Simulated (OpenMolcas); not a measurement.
**BSiN2H5 (SMILES N[SiH]1BN1): a chain of runs**

Wanted: a single-point energy (HF/ANO-R0), then the energy (CASSCF(2,2)/ANO-R1), then an energy scan (CASPT2(2,2)/ANO-R1), then the energy along one coordinate (SC-NEVPT2(2,2)/ANO-R1), then an energy scan (MC-PDFT[tPBE](2,2)/ANO-R1) of BSiN2H5. 

The calculation is run with OpenMolcas 26.06.

## Step 1: Starting point

BSiN2H5: 9 atoms, total charge 0, spin state singlet. SMILES: `N[SiH]1BN1`. The coordinates come from a PBE0-D4/def2-TZVP relaxation. This is one conformer, not always the lowest.

Bond lengths: N1–Si2 1.702 Å, Si2–B3 1.914 Å, Si2–N4 1.755 Å, B3–N4 1.389 Å, N1–H5 1.006 Å, N1–H6 1.005 Å, Si2–H7 1.482 Å, B3–H8 1.190 Å, N4–H9 1.011 Å. Some angles: N1–Si2–B3 127.2°, N1–Si2–N4 121.8°, B3–Si2–N4 44.2°, Si2–B3–N4 61.8°, Si2–N4–B3 74.0°, N1–Si2–H7 105.5°, B3–Si2–H7 127.1°, N4–Si2–H7 113.4°, Si2–N1–H5 122.6°, Si2–N1–H6 123.2°.

## Step 2: The energy at HF/ANO-R0 (sfX2C) (run 1)

Contents of geom.xyz:

```xyz
9

N     -0.637800     1.588100     0.218200
Si     0.258900     0.175500     0.530500
B     -0.233900    -1.625800     0.110200
N      0.650500    -0.971600    -0.738400
H     -0.221300     2.503300     0.212900
H     -1.561800     1.577300    -0.177300
H      1.441200     0.620900     1.305200
H     -0.741300    -2.702400     0.114400
H      1.134000    -1.211600    -1.592900
```

Contents of step1.inp:

```
* BH5N2Si Hartree-Fock
>>> EXPORT MOLCAS_PRINT=2

&gateway
  coord=geom.xyz
  basis=ANO-R0
  group=NoSym

&seward

&scf
  prorbitals=0

&localisation
  occupied
  freeze
  pipek-mezey

&localisation
  fileorb=$Project.LocOrb
  virtual
  pipek-mezey
```

Command:

```
$ export MOLCAS_MEM=1860
$ pymolcas step1.inp > step1.log
```

What it wrote:

```text
--- Start Module: gateway ---
[...]
--- Stop Module: gateway /rc=_RC_ALL_IS_WELL_ ---
[...]
      Basis functions           29
[...]
       Convergence after  13 Iterations
[...]
::    Total SCF energy                               -425.4356892222
[...]
      Total spin, S                                     0.0000000000
[...]
      Total electronic charge=   38.000000
      Total            charge=   -0.000000
[...]
      Dipole Moment (debye):
      Origin of the operator (angstrom)=    0.0680   -0.0495    0.1198
                   X=  1.9733E-01               Y=  1.6647E+00               Z= -2.7177E+00           Total=  3.1931E+00
      Quadrupole Moment (debye*angstrom):
[...]
--- Start Module: localisation ---
[...]
--- Stop Module: localisation /rc=_RC_ALL_IS_WELL_ ---
--- Start Module: localisation ---
[...]
--- Stop Module: localisation /rc=_RC_ALL_IS_WELL_ ---
[...]
```

It took 6.6 s on 1 thread of AMD EPYC 7R43 (Zen 3), shared host; peak memory 0.37 GiB.

## Step 3: The energy at CASSCF(2,2)/ANO-R1 (sfX2C, RICD fitting) (run 2)

geom.xyz is that of step 2.

Contents of step2.inp:

```
* BH5N2Si CASSCF

&GATEWAY
  COORD=geom.xyz
  BASIS=ANO-R0
  GROUP=NoSym

&SEWARD

&RASSCF
  FILEORB=$CurrDir/step1.LocOrb
  ALTER=2
  1 13 19
  1 20 27
  SPIN=1
  NACTEL=2 0 0
  INACTIVE=18
  RAS2=2
  ORBLISTING=Nothing
>>> COPY $Project.RunFile RUNFIL1
>>> COPY $Project.RasOrb INPORB

&GATEWAY
  COORD=geom.xyz
  BASIS=ANO-R1
  GROUP=NoSym
  RICD

&SEWARD
>>> COPY $Project.RunFile RUNFIL2

&EXPBAS

&RASSCF
  FILEORB=$Project.ExpOrb
  SPIN=1
  NACTEL=2 0 0
  INACTIVE=18
  RAS2=2
  ORBLISTING=Nothing
```

Command:

```
$ export MOLCAS_MEM=1860
$ pymolcas step2.inp > step2.log
```

What it wrote:

```text
--- Start Module: gateway ---
[...]
--- Stop Module: gateway /rc=_RC_ALL_IS_WELL_ ---
[...]
      Basis functions           29
[...]
      Number of active orbitals                  2
[...]
      Spin quantum number                      0.0
[...]
      Active orbitals                            2
[...]
      Number of CSFs                             3
[...]
      Number of root(s) required                 1
[...]
      Convergence after 14 iterations
[...]
      printout of CI-coefficients larger than  0.05 for root  1
      energy=    -425.448948
      conf/sym  11     Coeff  Weight
             1  20   0.99531 0.99065
             3  02  -0.09671 0.00935
      Natural orbitals and occupation numbers for root  1
      sym 1:   1.981294   0.018706
      ************************************************************************************************************************
      *                                                    Final results                                                     *
[...]
::    RASSCF root number  1 Total energy:   -425.44894811
[...]
      Basis functions           85
[...]
--- Start Module: expbas ---
[...]
--- Stop Module: expbas /rc=_RC_ALL_IS_WELL_ ---
--- Start Module: rasscf ---
[...]
      Convergence after 13 iterations
[...]
      Natural orbitals and occupation numbers for root  1
      sym 1:   1.983832   0.016168
      ************************************************************************************************************************
      *                                                    Final results                                                     *
[...]
::    RASSCF root number  1 Total energy:   -426.18898838
[...]
      Total electronic charge=   38.000000
      Total            charge=   -0.000000
[...]
      Dipole Moment (debye):
      Origin of the operator (angstrom)=    0.0680   -0.0495    0.1198
                   X=  1.1281E-01               Y=  1.2613E+00               Z= -1.3403E+00           Total=  1.8439E+00
      Quadrupole Moment (debye*angstrom):
[...]
--- Stop Module: rasscf /rc=_RC_ALL_IS_WELL_ ---
[...]
```

Wall time 18 s (1 thread of AMD EPYC 7R43 (Zen 3), shared host); peak memory 0.37 GiB.

## Step 4: An energy scan at CASPT2(2,2)/ANO-R1 (sfX2C, RICD fitting, ipea shift 0.25 Eh, pt2 variant SS) (run 3)

Contents of step3.input:

```
* BH5N2Si CASPT2
>>> COPY $CurrDir/step2.RasOrb $Project.RasOrb
>>> ForEach K in (1, 2, 3, 4, 5, 6, 7, 8, 9)

&gateway
  coord
  $CurrDir/point$K.xyz
  basis
  ANO-R1
  group
  NoSym
  ricd

&seward

&rasscf
  fileorb
  $Project.RasOrb
  spin
  1
  nactel
  2 0 0
  inactive
  18
  ras2
  2
  orblisting
  Nothing

&caspt2
  imaginary
  0.2
  frozen
  8
>>> EndDo
```

Command:

```
$ export MOLCAS_MEM=1860
$ pymolcas step3.input > step3.log
```

What it wrote:

```text
[...]
      Basis functions           85
[...]
      Number of active orbitals                  2
[...]
      Spin quantum number                      0.0
[...]
      Active orbitals                            2
[...]
      Number of CSFs                             3
[...]
      Number of root(s) required                 1
[...]
      Convergence after 11 iterations
[...]
      printout of CI-coefficients larger than  0.05 for root  1
      energy=    -426.176628
      conf/sym  11     Coeff  Weight
             1  20   0.99723 0.99446
             3  02  -0.07443 0.00554
      Natural orbitals and occupation numbers for root  1
      sym 1:   1.988921   0.011079
      ************************************************************************************************************************
      *                                                    Final results                                                     *
[...]
::    RASSCF root number  1 Total energy:   -426.17662751
[...]
      E2 (Variational):          -0.5064376624
[...]
::    CASPT2 Root  1     Total energy:   -426.68306517
[...]
      Convergence after 11 iterations
[...]
      Natural orbitals and occupation numbers for root  1
      sym 1:   1.983803   0.016197
      ************************************************************************************************************************
      *                                                    Final results                                                     *
[...]
      Convergence after 16 iterations
[...]
      Natural orbitals and occupation numbers for root  1
      sym 1:   1.845136   0.154864
      ************************************************************************************************************************
      *                                                    Final results                                                     *
[...]
      Convergence after 17 iterations
[...]
      Natural orbitals and occupation numbers for root  1
      sym 1:   1.685413   0.314587
      ************************************************************************************************************************
      *                                                    Final results                                                     *
[...]
      Convergence after 18 iterations
[...]
      Natural orbitals and occupation numbers for root  1
      sym 1:   1.327636   0.672364
      ************************************************************************************************************************
      *                                                    Final results                                                     *
[...]
::    RASSCF root number  1 Total energy:   -426.01640288
[...]
::    CASPT2 Root  1     Total energy:   -426.50743343
[...]
      Convergence after 16 iterations
[...]
      Natural orbitals and occupation numbers for root  1
      sym 1:   1.072933   0.927067
      ************************************************************************************************************************
      *                                                    Final results                                                     *
[...]
::    RASSCF root number  1 Total energy:   -426.01648260
[...]
      Dipole Moment (debye):
      Origin of the operator (angstrom)=   -0.7535   -1.8546    0.1303
                   X= -2.9096E-01               Y= -8.9113E-01               Z= -1.4547E+00           Total=  1.7306E+00
      Quadrupole Moment (debye*angstrom):
[...]
      E2 (Variational):          -0.4871373248
      Total energy:            -426.5036199286
[...]
      Reference weight:           0.84958
[...]
::    CASPT2 Root  1     Total energy:   -426.50361993
[...]
```

Wall time 2 min (1 thread of AMD EPYC 7R43 (Zen 3), shared host); peak memory 0.085 GiB.

The scan, from its lowest point:

| H5–N1 (Å) | energy (kJ/mol) |
| --- | --- |
| 0.905 | 32.2 |
| 1.006 | 0.0 |
| 1.106 | 16.9 |
| 1.257 | 85.0 |
| 1.458 | 197.9 |
| 1.709 | 324.6 |
| 2.011 | 429.7 |
| 2.413 | 493.4 |
| 3.017 | 503.4 |

## Step 5: An energy scan at SC-NEVPT2(2,2)/ANO-R1 (sfX2C, RICD fitting, pt2 variant SC-NEVPT2) (run 4)

Contents of step4.input:

```
>>> COPY $CurrDir/step2.RasOrb $Project.RasOrb
>>> ForEach K in (1, 2, 3, 4, 5, 6, 7, 8, 9)

&GATEWAY
 Coord=$CurrDir/point$K.xyz
 Basis=ANO-R1
 Group=NoSym
 RICD

&SEWARD

&RASSCF
 FileOrb=$Project.RasOrb
 Spin=1
 Nactel=2 0 0
 Inactive=18
 Ras2=2
 OrbListing=Nothing

&CASPT2
 SC-NEVPT2
 Frozen=8
>>> EndDo
```

Command:

```
$ export MOLCAS_MEM=1860
$ pymolcas step4.input > step4.log
```

What it wrote:

```text
--- Start Module: gateway ---
[...]
--- Stop Module: gateway /rc=_RC_ALL_IS_WELL_ ---
[...]
      Basis functions           85
[...]
      Number of active orbitals                  2
[...]
      Spin quantum number                      0.0
[...]
      Active orbitals                            2
[...]
      Number of CSFs                             3
[...]
      Number of root(s) required                 1
[...]
      Convergence after 11 iterations
[...]
      printout of CI-coefficients larger than  0.05 for root  1
      energy=    -426.176628
      conf/sym  11     Coeff  Weight
             1  20   0.99723 0.99446
             3  02  -0.07443 0.00554
      Natural orbitals and occupation numbers for root  1
      sym 1:   1.988921   0.011079
      ************************************************************************************************************************
      *                                                    Final results                                                     *
[...]
::    RASSCF root number  1 Total energy:   -426.17662751
[...]
      E2 (Variational):          -0.5040230533
[...]
::    SC-NEVPT2 Root  1     Total energy:   -426.68059427
[...]
      Convergence after 11 iterations
[...]
      Natural orbitals and occupation numbers for root  1
      sym 1:   1.983803   0.016197
      ************************************************************************************************************************
      *                                                    Final results                                                     *
[...]
      Convergence after 16 iterations
[...]
      Natural orbitals and occupation numbers for root  1
      sym 1:   1.845136   0.154864
      ************************************************************************************************************************
      *                                                    Final results                                                     *
[...]
      Convergence after 17 iterations
[...]
      Natural orbitals and occupation numbers for root  1
      sym 1:   1.685413   0.314587
      ************************************************************************************************************************
      *                                                    Final results                                                     *
[...]
      Convergence after 18 iterations
[...]
      Natural orbitals and occupation numbers for root  1
      sym 1:   1.327636   0.672364
      ************************************************************************************************************************
      *                                                    Final results                                                     *
[...]
::    RASSCF root number  1 Total energy:   -426.01640288
[...]
::    SC-NEVPT2 Root  1     Total energy:   -426.50357323
[...]
--- Start Module: rasscf ---
[...]
      Convergence after 16 iterations
[...]
      Natural orbitals and occupation numbers for root  1
      sym 1:   1.072933   0.927067
      ************************************************************************************************************************
      *                                                    Final results                                                     *
[...]
::    RASSCF root number  1 Total energy:   -426.01648260
[...]
      Total electronic charge=   38.000000
      Total            charge=   -0.000000
[...]
--- Stop Module: rasscf /rc=_RC_ALL_IS_WELL_ ---
[...]
      E2 (Variational):          -0.4837699841
      Total energy:            -426.5002525879
[...]
      Reference weight:           0.84954
[...]
::    SC-NEVPT2 Root  1     Total energy:   -426.50025259
[...]
```

Wall time 1.9 min (1 thread of AMD EPYC 7R43 (Zen 3), shared host); peak memory 0.084 GiB.

The scan, from its lowest point:

```
H5–N1 (Å)  energy (kJ/mol)
    0.905             33.9
    1.006              0.0
    1.106             15.5
    1.257             82.3
    1.458            195.4
    1.709            324.8
    2.011            433.9
    2.413            498.7
    3.017            507.4
```

## Step 6: The energy along one coordinate at MC-PDFT[tPBE](2,2)/ANO-R1 (sfX2C, RICD fitting) (run 5)

Contents of step5.input:

```
* BH5N2Si MC-PDFT
>>> COPY $CurrDir/step2.RasOrb $Project.RasOrb
>>> ForEach K in (1, 2, 3, 4, 5, 6, 7, 8, 9)

&GATEWAY
 Coord
 $CurrDir/point$K.xyz
 Basis
 ANO-R1
 Group
 NoSym
 RICD

&SEWARD

&RASSCF
 FileOrb
 $Project.RasOrb
 Spin
 1
 Nactel
 2 0 0
 Inactive
 18
 Ras2
 2
 OrbListing
 Nothing

&MCPDFT
 KSDFT
 T:PBE
>>> EndDo
```

Command:

```
$ export MOLCAS_MEM=1860
$ pymolcas step5.input > step5.log
```

What it wrote:

```text
--- Start Module: gateway ---
[...]
--- Stop Module: gateway /rc=_RC_ALL_IS_WELL_ ---
[...]
      Basis functions           85
[...]
      Number of active orbitals                  2
[...]
      Spin quantum number                      0.0
[...]
      Active orbitals                            2
[...]
      Number of CSFs                             3
[...]
      Number of root(s) required                 1
[...]
      Convergence after 11 iterations
[...]
      printout of CI-coefficients larger than  0.05 for root  1
      energy=    -426.176628
      conf/sym  11     Coeff  Weight
             1  20   0.99723 0.99446
             3  02  -0.07443 0.00554
      Natural orbitals and occupation numbers for root  1
      sym 1:   1.988921   0.011079
      ************************************************************************************************************************
      *                                                    Final results                                                     *
[...]
::    RASSCF root number  1 Total energy:   -426.17662751
[...]
::    MCPDFT root number  1 Total energy:   -427.23695627
[...]
      Convergence after 11 iterations
[...]
      Natural orbitals and occupation numbers for root  1
      sym 1:   1.983803   0.016197
      ************************************************************************************************************************
      *                                                    Final results                                                     *
[...]
      Convergence after 16 iterations
[...]
      Natural orbitals and occupation numbers for root  1
      sym 1:   1.845136   0.154864
      ************************************************************************************************************************
      *                                                    Final results                                                     *
[...]
      Convergence after 17 iterations
[...]
      Natural orbitals and occupation numbers for root  1
      sym 1:   1.685413   0.314587
      ************************************************************************************************************************
      *                                                    Final results                                                     *
[...]
      Convergence after 18 iterations
[...]
      Natural orbitals and occupation numbers for root  1
      sym 1:   1.327636   0.672364
      ************************************************************************************************************************
      *                                                    Final results                                                     *
[...]
::    RASSCF root number  1 Total energy:   -426.01640288
[...]
::    MCPDFT root number  1 Total energy:   -427.05471989
[...]
      Convergence after 16 iterations
[...]
      Natural orbitals and occupation numbers for root  1
      sym 1:   1.072933   0.927067
      ************************************************************************************************************************
      *                                                    Final results                                                     *
[...]
::    RASSCF root number  1 Total energy:   -426.01648260
[...]
      Total electronic charge=   38.000000
      Total            charge=   -0.000000
[...]
      Dipole Moment (debye):
      Origin of the operator (angstrom)=   -0.7535   -1.8546    0.1303
                   X= -2.9096E-01               Y= -8.9113E-01               Z= -1.4547E+00           Total=  1.7306E+00
      Quadrupole Moment (debye*angstrom):
[...]
::    MCPDFT root number  1 Total energy:   -427.05049107
[...]
```

Wall time 2 min (1 thread of AMD EPYC 7R43 (Zen 3), shared host); peak memory 0.084 GiB.

The scan, from its lowest point:

```csv
H5–N1 (Å),energy (kJ/mol)
0.905,33.4
1.006,0.0
1.106,15.3
1.257,81.2
1.458,193.1
1.709,323.1
2.011,437.5
2.413,511.8
3.017,522.9
```

## Step 7: Results

| quantity | value |
| --- | --- |
| run 1, HF/ANO-R0: total energy | -425.43569 Eh |
| run 1, HF/ANO-R0: dipole moment | 3.19 D |
| run 1, HF/ANO-R0: HOMO energy | -10.20 eV |
| run 1, HF/ANO-R0: LUMO energy | 3.81 eV |
| run 1, HF/ANO-R0: HOMO–LUMO gap | 14.01 eV |
| run 2, CASSCF(2,2)/ANO-R1: total energy | -426.18899 Eh |
| run 2, CASSCF(2,2)/ANO-R1: dipole moment (CASSCF density) | 1.84 D |
| run 3, CASPT2(2,2)/ANO-R1: lowest energy of the scan | -426.69535 Eh |
| run 4, SC-NEVPT2(2,2)/ANO-R1: lowest energy of the scan | -426.69351 Eh |
| run 5, MC-PDFT[tPBE](2,2)/ANO-R1: lowest energy of the scan | -427.24966 Eh |

**Reading.** Mulliken charges (run 1, HF/ANO-R0) run from -0.77 on N1 to +0.70 on Si2.
